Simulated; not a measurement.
# PaSb (zincblende): the equilibrium volume, part 2 of 3

At what volume is PaSb (zincblende) free of pressure? This structure was made by substitution into a known type, so it needn't be the compound's stable form.

DFT PBE+U (U_eff = 3 eV on Pa 5f), scalar-relativistic, plane waves, PAW. The steps go on from the part before.

## (4) Volume 43.509 Å³/atom

input.yaml

```yaml
crystal:
  lattice:
    - [0.0, 3.5171753472, 3.5171753472]
    - [3.5171753472, 0.0, 3.5171753472]
    - [3.5171753472, 3.5171753472, 0.0]
  atoms:
    - { symbol: Pa, position: [0.0, 0.0, 0.0], spin: 1.15 }
    - { symbol: Sb, position: [0.25, 0.25, 0.25] }
basis:
  ecutwfc: 420
  ecutrho_ratio: 4
kpoints:
  mp_grid: { grid: [8, 8, 8] }
hamiltonian:
  xc: pbe
  hubbard:
    sites:
      - { species: Pa, l: f, u_eff: 3.0, starting_ns: start.occupation_matrices }
    ns_hold: { iters: 6 }
scf:
  occupations: { method: gaussian, width: 0.05 }
  lower_state_search: "off"
output:
  forces: true
  stress: true
  eigenvalues: true
  populations: true
  hubbard: { sites: [{ species: Pa, l: f }] }
magnetization:
  spin_polarized: true
```

The open shells start from the occupation matrices of the run at the neighbouring geometry (file start.occupation_matrices).

What it wrote:

```text
Warning: RAYON_NUM_THREADS=2 ignored (pool sized by the plan → 2); use --threads N
Pa: projections on atomic orbitals take those of the free atom [Xe 4f14 5d10] 5f2 6s2 6p6 6d1 7s2, of charge +0.00 (hamiltonian.pseudopotentials.projection_atoms); the dataset's partial waves leave at most 6.5e-5 of an orbital's norm unspanned inside its sphere
Sb: projections on atomic orbitals take those of the free atom [Kr] 4d10 5s2 5p3, of charge +0.00 (hamiltonian.pseudopotentials.projection_atoms); the dataset's partial waves leave at most 3.6e-6 of an orbital's norm unspanned inside its sphere
hamiltonian.hubbard.sites[].starting_ns: atoms 0 take their starting occupation matrices from start.occupation_matrices, whose run converged (SHA-256 )
band count auto-derived: 24, from the close of a first SCF at 19 (N_el = 28.0; filled up to band 14; 19 by the electrons, moments and atoms)
Engine: dft, x86_64-unknown-linux-gnu
Pseudopotentials: kind: paw
Pseudopotential: Pa, paw, valence charge 13, recommended cutoff 420 eV (normal), Pa.paw
Pseudopotential: Sb, paw, valence charge 15, recommended cutoff 420 eV (normal), Sb.paw
Functional definition: PBE
  parameter kappa = 0.804
  parameter beta = 0.06672455060314922
  exchange = pbe_x(kappa = kappa, mu = beta*pi^2/3)
  correlation = pbe_c(beta = beta)
Crystal: 2 atoms, lattice volume = 87.019 Å³
Basis set: ecut = 420 eV, 1687 PW (Γ), exchange–correlation on 72×72×72 points (8 copies of the dense FFT grid, shifted against one another)
Bands: 19, of which v1, the nominal top of the filled ones, is band 14 counted from 1 (13 counted from 0)
Symmetry: 24 space group operations
Space group: F-43m (ITA 216), of the structure as read, at distance tolerance 4.4e-5 Å
Magnetic group: BNS 216.74 (UNI 1576), of the structure as read, at distance tolerance 4.4e-5 Å
k-points: 29 of 512 (time reversal used)
Non-local potential: Pa, projectors of the file, l = 0: 3, l = 1: 2, l = 2: 2, l = 3: 3
Non-local potential: Sb, projectors of the file, l = 0: 2, l = 1: 2, l = 2: 2, l = 3: 2
PAW form: soft (Blöchl's): semilocal exchange-correlation on the pseudo side does not see the compensation charge
PAW one-centre angular grid: Pa, 590 points (default); XC on 64 Gauss nodes
PAW one-centre angular grid: Sb, 590 points (default); XC on 64 Gauss nodes
Initial density: superposition of atomic densities (chi_scale 0.1, normalization cell)
Starting moments: Σ|m| = 1.15 μB on 1 of 2 sites
Initial wavefunctions: pseudopotential atomic-orbital guess
Functional: x = pbe(κ = 0.804, μ = 0.2195149727645171), c = pbe(β = 0.06672455060314922)
SCF iter   1: F=—  HF=-20130.529946 eV  |F-HF|=—  |Δ(HF+E_count)|=         —  Δρ=2.48e-2 (↑2.48e-2 ↓2.45e-2)  dr2=1.69e0  dr2_m=2.08e-1  M=1.218 μB ∫|m|=1.262 μB  β_m=1.00  ethr=3.10e-3  ⟨swp⟩=5.9  Hψ=5071  notcnv=0
preconditioner: auto → none  [insulator: Δε(μ)=0.058 eV  Ē_g=5.150 eV  σ=0.050 eV  W_gap=0.52  n_scr=14 (ndim 8)  ℏωp=12.6 eV  f_vac=0.001  D(μ)=2.63/eV (n_scr^D=14)  ε∞_Penn≈7.0]
SCF iter   2: F=—  HF=-20130.261932 eV  |F-HF|=—  |Δ(HF+E_count)|=   2.68e-1  Δρ=1.22e-2 (↑1.22e-2 ↓9.61e-3)  dr2=2.67e-1  dr2_m=7.88e-3  M=1.260 μB ∫|m|=1.336 μB  β_m=1.00  ethr=3.10e-3  ⟨swp⟩=3.2  Hψ=2404  notcnv=0  defer=31
preconditioner: auto → Kerker (q_TF=auto, 2.258 Å⁻¹)  [metal: Δε(μ)=0.043 eV  Ē_g=4.417 eV  σ=0.050 eV  W_gap=0.44  n_scr=14 (ndim 8)  ℏωp=12.6 eV  f_vac=0.005  D(μ)=2.01/eV (n_scr^D=14)]
spin=Collinear: Kerker preconditioning applied to the charge; magnetization (m = ρ↑ − ρ↓) channel mixes plain (no charge-response kernel on spin).
SCF iter   3: F=—  HF=-20130.287150 eV  |F-HF|=—  |Δ(HF+E_count)|=   2.52e-2  Δρ=7.77e-3 (↑7.77e-3 ↓5.91e-3)  dr2=1.26e-1  dr2_m=1.78e-3  M=1.294 μB ∫|m|=1.379 μB  β_m=1.00  ethr=9.52e-4  ⟨swp⟩=3.2  Hψ=1933  notcnv=0  defer=28
SCF iter   4: F=—  HF=-20130.304415 eV  |F-HF|=—  |Δ(HF+E_count)|=   1.73e-2  Δρ=2.77e-3 (↑2.77e-3 ↓1.55e-3)  dr2=2.12e-2  dr2_m=6.29e-4  M=1.270 μB ∫|m|=1.357 μB  β_m=0.30  ethr=4.49e-4  ⟨swp⟩=4.4  Hψ=2693  notcnv=0  defer=26
SCF iter   5: F=—  HF=-20130.318276 eV  |F-HF|=—  |Δ(HF+E_count)|=   1.39e-2  Δρ=1.01e-3 (↑1.00e-3 ↓1.01e-3)  dr2=3.15e-3  dr2_m=3.30e-5  M=1.284 μB ∫|m|=1.372 μB  β_m=1.00  ethr=7.58e-5  ⟨swp⟩=3.1  Hψ=2054  notcnv=0  defer=24
SCF iter   6: F=—  HF=-20130.328125 eV  |F-HF|=—  |Δ(HF+E_count)|=   9.85e-3  Δρ=3.76e-4 (↑3.76e-4 ↓3.35e-4)  dr2=6.07e-4  dr2_m=5.14e-6  M=1.280 μB ∫|m|=1.370 μB  β_m=0.30  ethr=1.12e-5  ⟨swp⟩=2.2  Hψ=2232  notcnv=0  defer=24
SCF iter   7: F=—  HF=-20130.332719 eV  |F-HF|=—  |Δ(HF+E_count)|=   4.59e-3  Δρ=2.91e-4 (↑2.91e-4 ↓2.69e-4)  dr2=2.96e-4  dr2_m=2.22e-6  M=1.281 μB ∫|m|=1.371 μB  β_m=0.30  ethr=2.17e-6  ⟨swp⟩=2.0  Hψ=1484  notcnv=0  defer=24
Mixer restart at iter 7: flushing history
spin-set hold released at iteration 7 (site moments contracting): the magnetisation degrees of freedom join the quasi-Newton model from the next iteration; the mixer history was flushed
SCF iter   8: F=—  HF=-20130.334963 eV  |F-HF|=—  |Δ(HF+E_count)|=         —  Δρ=2.27e-4 (↑2.27e-4 ↓2.01e-4)  dr2=2.18e-4  dr2_m=1.98e-6  M=1.281 μB ∫|m|=1.371 μB  β_m=0.30  ethr=1.06e-6  ⟨swp⟩=1.6  Hψ=1144  notcnv=0  defer=24
SCF iter   9: F=—  HF=-20130.336096 eV  |F-HF|=—  |Δ(HF+E_count)|=   1.13e-3  Δρ=1.85e-4 (↑1.85e-4 ↓1.60e-4)  dr2=1.66e-4  dr2_m=1.60e-6  M=1.281 μB ∫|m|=1.371 μB  β_m=0.65  ethr=7.77e-7  ⟨swp⟩=1.5  Hψ=1122  notcnv=0  defer=24
SCF iter  10: F=—  HF=-20130.337277 eV  |F-HF|=—  |Δ(HF+E_count)|=   1.18e-3  Δρ=6.84e-5 (↑6.84e-5 ↓6.60e-5)  dr2=4.36e-5  dr2_m=8.36e-8  M=1.282 μB ∫|m|=1.372 μB  β_m=0.82  ethr=5.95e-7  ⟨swp⟩=2.1  Hψ=1915  notcnv=0  defer=24
SCF iter  11: F=—  HF=-20130.337303 eV  |F-HF|=—  |Δ(HF+E_count)|=   2.61e-5  Δρ=3.74e-5 (↑3.72e-5 ↓3.74e-5)  dr2=1.46e-5  dr2_m=5.86e-9  M=1.282 μB ∫|m|=1.371 μB  β_m=0.91  ethr=1.56e-7  ⟨swp⟩=1.9  Hψ=1244  notcnv=0  defer=25
SCF iter  12: F=—  HF=-20130.337316 eV  |F-HF|=—  |Δ(HF+E_count)|=   1.26e-5  Δρ=1.02e-5 (↑1.02e-5 ↓5.64e-6)  dr2=3.17e-7  dr2_m=1.20e-8  M=1.282 μB ∫|m|=1.371 μB  β_m=0.96  ethr=5.22e-8  ⟨swp⟩=2.0  Hψ=1369  notcnv=0  defer=25
SCF iter  13: F=-20130.337316 eV  HF=-20130.337316 eV  |F-HF|=1.59e-8  |Δ(HF+E_count)|=   1.29e-7  Δρ=2.59e-6 (↑2.59e-6 ↓2.28e-6)  dr2=3.05e-8  dr2_m=6.00e-10  M=1.281 μB ∫|m|=1.371 μB  ethr=3.57e-10  ⟨swp⟩=8.2  Hψ=5131  notcnv=0
SCF 1, on 19 bands, converged in 13 iterations: F = -20130.337316 eV; the run's SCF on all bands comes behind
The result of the SCF on 19 bands, without a stress, told ahead of the SCF on all bands, whose result is the run's:
SCF converged after 13 iterations
Magnetization: 1.2814 μB (14.6407 up, 13.3593 down)
Absolute magnetization: 1.3604 μB (∫|ρ↑−ρ↓|, with the PAW one-centre terms)
Spin contamination: 0.0057 ħ² per cell (⟨S²⟩ above its minimum at these occupations)
Per-site moments (μB) at R_I (Å): [(1.037132864555317, 1.2564598200988155), (-0.024230337912136603, 1.2564598200988155)]
Free energy (F): -20130.337316 eV
Harris-Foulkes:  -20130.337316 eV  (|F-HF|=1.59e-8)
Internal energy: -20130.334743 eV  (E = F + TS)
E sigma→0 (E₀):  -20130.336030 eV
Entropy (-TS):   -0.002572 eV (-1.286 meV/atom)
Fermi energy:    8.589599 eV
--- Per-component energies (eV) ---
  E_band       = -290.430870
  E_kinetic    = 448.920678
  E_local      = -2691.332866  (includes V_loc(G=0)·N_el)
  E_nonlocal   = 554.965819
  E_hartree    = 1133.359908
  E_xc         = -369.531041
  E_vxc        = -269.123375  (∫ρ·V_xc dr)
  E_hubbard    = 0.514694  (on-site DFT+U / exact-exchange correction)
  E_vhub       = -0.942285  (the Hubbard potential's part of the band-sum identity)
  E_paw        = -17038.190622  (= ΣΔE_a)
  E_vpaw       = -599.640233  (= ΣTr[D̂ρ^β])
  E_aug_tail   = 0.000002  (compensation charges beyond the density's cutoff)
  E_ewald      = -2169.041316
  E_smearing   = -0.002572  (= −TS)
  E_closure    = -0.000000  (closes the sum)
  Σ components = -20130.337316   (vs F -20130.337316, Δ=0.00e0)
--- Specified on-site occupations, and those of the state reported ---
  electrons in the specified blocks: 1.3138 specified, 1.3144 found
  site 0 (l=f) ↑: largest change of an orbital's occupation 0.0003; electrons 1.1688 specified, 1.1681 found; spectral distance 0.0007
  site 0 (l=f) ↓: largest change of an orbital's occupation 0.0003; electrons 0.1450 specified, 0.1463 found; spectral distance 0.0006
--- Forces (eV/Å), atoms counted from 1 ---
  atom   1  Pa     0.00000000     0.00000000     0.00000000
  atom   2  Sb    -0.00000000     0.00000000     0.00000000
  max |Σ_I F_I| component: 3.59e-17 eV/Å
--- Band table (eV; the first three rows and the last of 58) ---
  k-point 0 ↑: bands = ["-35.3426", "-20.0290", "-20.0290", "-20.0290", "-19.9969", "-19.9969", "-11.6331", "-11.6331", "-11.6331", "-1.3086", "5.6594", "5.6810", "5.6810", "5.6810", "8.9565", "8.9565", "8.9565", "9.2516", "9.2516"]
  k-point 1 ↑: bands = ["-35.3424", "-20.0287", "-20.0287", "-20.0277", "-19.9969", "-19.9969", "-11.6545", "-11.6362", "-11.6362", "-1.2089", "5.4996", "5.7182", "5.7457", "5.7457", "8.9297", "8.9297", "8.9417", "9.1619", "9.1619"]
  k-point 2 ↑: bands = ["-35.3419", "-20.0280", "-20.0280", "-20.0245", "-19.9968", "-19.9968", "-11.7055", "-11.6435", "-11.6435", "-0.9652", "5.2870", "5.7666", "5.8935", "5.8935", "8.8895", "8.8895", "8.9094", "9.1030", "9.1030"]
  k-point 28 ↓: bands = ["-34.7666", "-20.0310", "-20.0304", "-20.0238", "-20.0038", "-20.0029", "-11.2791", "-11.2072", "-11.1913", "-0.3297", "5.5157", "5.8017", "7.0033", "8.3393", "9.1659", "9.4117", "9.4883", "9.5690", "9.5930"]
Bands: 24, of which v1, the nominal top of the filled ones, is band 14 counted from 1 (13 counted from 0)
Initial density: handed on by an earlier stage of this run
Starting moments: Σ|m| = 1.15 μB on 1 of 2 sites; this step starts from the density that it was given
iter 1 solved again at ethr=3.47e-7 eV; its pass at ethr=3.10e-3 eV (dr2=9.72e-5 eV) is discarded
SCF iter   1: F=—  HF=-20130.337316 eV  |F-HF|=—  |Δ(HF+E_count)|=         —  Δρ=2.59e-6 (↑2.59e-6 ↓2.47e-6)  dr2=3.05e-8  dr2_m=9.02e-10  M=1.281 μB ∫|m|=1.371 μB  β_m=0.30  ethr=3.47e-7  ⟨swp⟩=3.1  Hψ=10425  notcnv=0
eigensolver tolerance schedule: the retry pair's looser diagonalisation over-reported the residual by 3186.86 of it (diagonalisation noise at 0.56 of the residual, at the tolerance the schedule requests for it); recorded, not acted on — ethr = c·dr2/N_el stays at c = 1.0e-1
preconditioner: auto → Kerker (q_TF=auto, 2.258 Å⁻¹)  [metal: Δε(μ)=0.040 eV  Ē_g=4.844 eV  σ=0.050 eV  W_gap=0.43  n_scr=14 (ndim 8)  ℏωp=12.6 eV  f_vac=0.016  D(μ)=2.06/eV (n_scr^D=14)]
spin=Collinear: Kerker preconditioning applied to the charge; magnetization (m = ρ↑ − ρ↓) channel mixes plain (no charge-response kernel on spin).
SCF iter   2: F=-20130.337316 eV  HF=-20130.337316 eV  |F-HF|=1.25e-8  |Δ(HF+E_count)|=   1.12e-7  Δρ=2.17e-6 (↑2.17e-6 ↓1.90e-6)  dr2=2.35e-8  dr2_m=4.30e-10  M=1.281 μB ∫|m|=1.371 μB  ethr=1.09e-10  ⟨swp⟩=6.3  Hψ=5424  notcnv=0
SCF 2 converged in 2 iterations: F = -20130.337316 eV  dr2 = 2.35e-8
SCF converged after 15 iterations (13 of them on 19 bands)
Magnetization: 1.2814 μB (14.6407 up, 13.3593 down)
Absolute magnetization: 1.3604 μB (∫|ρ↑−ρ↓|, with the PAW one-centre terms)
Spin contamination: 0.0057 ħ² per cell (⟨S²⟩ above its minimum at these occupations)
Per-site moments (μB) at R_I (Å): [(1.0371284007550545, 1.2564598200988155), (-0.024228436579892366, 1.2564598200988155)]
Free energy (F): -20130.337316 eV
Harris-Foulkes:  -20130.337316 eV  (|F-HF|=1.25e-8)
Internal energy: -20130.334743 eV  (E = F + TS)
E sigma→0 (E₀):  -20130.336030 eV
Entropy (-TS):   -0.002572 eV (-1.286 meV/atom)
Fermi energy:    8.589596 eV
--- Per-component energies (eV) ---
  E_band       = -290.430912
  E_kinetic    = 448.920822
  E_local      = -2691.332639  (includes V_loc(G=0)·N_el)
  E_nonlocal   = 554.965676
  E_hartree    = 1133.359657
  E_xc         = -369.531078
  E_vxc        = -269.123421  (∫ρ·V_xc dr)
  E_hubbard    = 0.514693  (on-site DFT+U / exact-exchange correction)
  E_vhub       = -0.942283  (the Hubbard potential's part of the band-sum identity)
  E_paw        = -17038.190561  (= ΣΔE_a)
  E_vpaw       = -599.640099  (= ΣTr[D̂ρ^β])
  E_aug_tail   = 0.000002  (compensation charges beyond the density's cutoff)
  E_ewald      = -2169.041316
  E_smearing   = -0.002572  (= −TS)
  E_closure    = 0.000000  (closes the sum)
  Σ components = -20130.337316   (vs F -20130.337316, Δ=0.00e0)
--- Specified on-site occupations, and those of the state reported ---
  electrons in the specified blocks: 1.3138 specified, 1.3144 found
  site 0 (l=f) ↑: largest change of an orbital's occupation 0.0003; electrons 1.1688 specified, 1.1681 found; spectral distance 0.0007
  site 0 (l=f) ↓: largest change of an orbital's occupation 0.0003; electrons 0.1450 specified, 0.1463 found; spectral distance 0.0006
--- Forces (eV/Å), atoms counted from 1 ---
  atom   1  Pa     0.00000000     0.00000000     0.00000000
  atom   2  Sb    -0.00000000     0.00000000     0.00000000
  max |Σ_I F_I| component: 5.55e-17 eV/Å
--- Stress (GPa, compression-positive) ---
       -0.728766       0.000000      -0.000000
        0.000000      -0.728766       0.000000
       -0.000000       0.000000      -0.728766
  P = ⅓ Tr σ = -0.7288 GPa (-7.288 kbar)
--- Band table (eV; the first three rows and the last of 58) ---
  k-point 0 ↑: bands = ["-35.3426", "-20.0290", "-20.0290", "-20.0290", "-19.9969", "-19.9969", "-11.6331", "-11.6331", "-11.6331", "-1.3086", "5.6594", "5.6810", "5.6810", "5.6810", "8.9565", "8.9565", "8.9565", "9.2517", "9.2517", "9.2644", "9.2644", "9.2644", "9.8000", "13.5987"]
  k-point 1 ↑: bands = ["-35.3424", "-20.0287", "-20.0287", "-20.0277", "-19.9968", "-19.9968", "-11.6545", "-11.6362", "-11.6362", "-1.2089", "5.4996", "5.7182", "5.7457", "5.7457", "8.9297", "8.9297", "8.9417", "9.1619", "9.1619", "9.2655", "9.3298", "9.3298", "10.2264", "13.0412"]
  k-point 2 ↑: bands = ["-35.3419", "-20.0279", "-20.0279", "-20.0245", "-19.9968", "-19.9968", "-11.7055", "-11.6436", "-11.6436", "-0.9652", "5.2870", "5.7666", "5.8935", "5.8935", "8.8895", "8.8895", "8.9094", "9.1030", "9.1030", "9.2681", "9.4072", "9.4072", "11.1019", "11.5541"]
  k-point 28 ↓: bands = ["-34.7666", "-20.0310", "-20.0303", "-20.0238", "-20.0038", "-20.0028", "-11.2791", "-11.2072", "-11.1913", "-0.3297", "5.5157", "5.8017", "7.0033", "8.3393", "9.1659", "9.4117", "9.4883", "9.5690", "9.5930", "9.7424", "9.8602", "9.8811", "10.3861", "11.2323"]
Occupation matrices written to <dir>
--- Löwdin populations: 2 sites ---
  site symbol       q [e]    m [muB]
     0     Pa     12.8972     1.3401
     1     Sb     15.0200    -0.0677
  spilling = 0.002958 (of n_electrons = 28.000000)
--- Occupation matrices: 1 shell (run DFT+U table (all-electron-ortho-atomic); ε = 7.41e-4) ---
  Pa0 f_5F: site group Td (-43m)
  Pa0 f_5F up     Tr n = 1.1681  λ = 0.025 0.025 0.025 0.037 0.037 0.037 0.981  [3× z3 0.33 (T2 1.00) T2(1.00) | 3× z(x2-y2) 0.33 (T1 1.00) T1(1.00) | xyz 1.00 (A1 1.00) A1(1.00)]
  Pa0 f_5F dn     Tr n = 0.1463  λ = 0.019 0.019 0.019 0.019 0.024 0.024 0.024  [4× z3 0.25 (T2 0.75) T2(0.75) | 3× z(x2-y2) 0.33 (T1 1.00) T1(1.00)]
  specified occupation → Pa0 f_5F up: matrix, ‖Δ‖_F = 0.0007, Tr Δ = +0.0007, displaced = 0.0009, d_λ = 0.0007; orbital distance = 0.0000
  specified occupation → Pa0 f_5F dn: matrix, ‖Δ‖_F = 0.0006, Tr Δ = -0.0014, displaced = 0.0007, d_λ = 0.0006; orbital distance = 0.0000
  Tr n, λ and their labels are of the run-group-symmetrised matrices; stabiliser: 24 of 48 elements of G0×{1,Θ} (closed), max defect 1.1e-15 at τ = 1.6e-4
```

Run time: 19 s. Hardware: 2 threads of an x86-64 CPU, shared host; peak memory 0.53 GiB.

This gives: volume 43.509 Å³/atom, pressure -0.73 GPa, no gap, moments in the atoms' spheres Pa 1.04 μB.

(Part 2 of 3 ends here.)
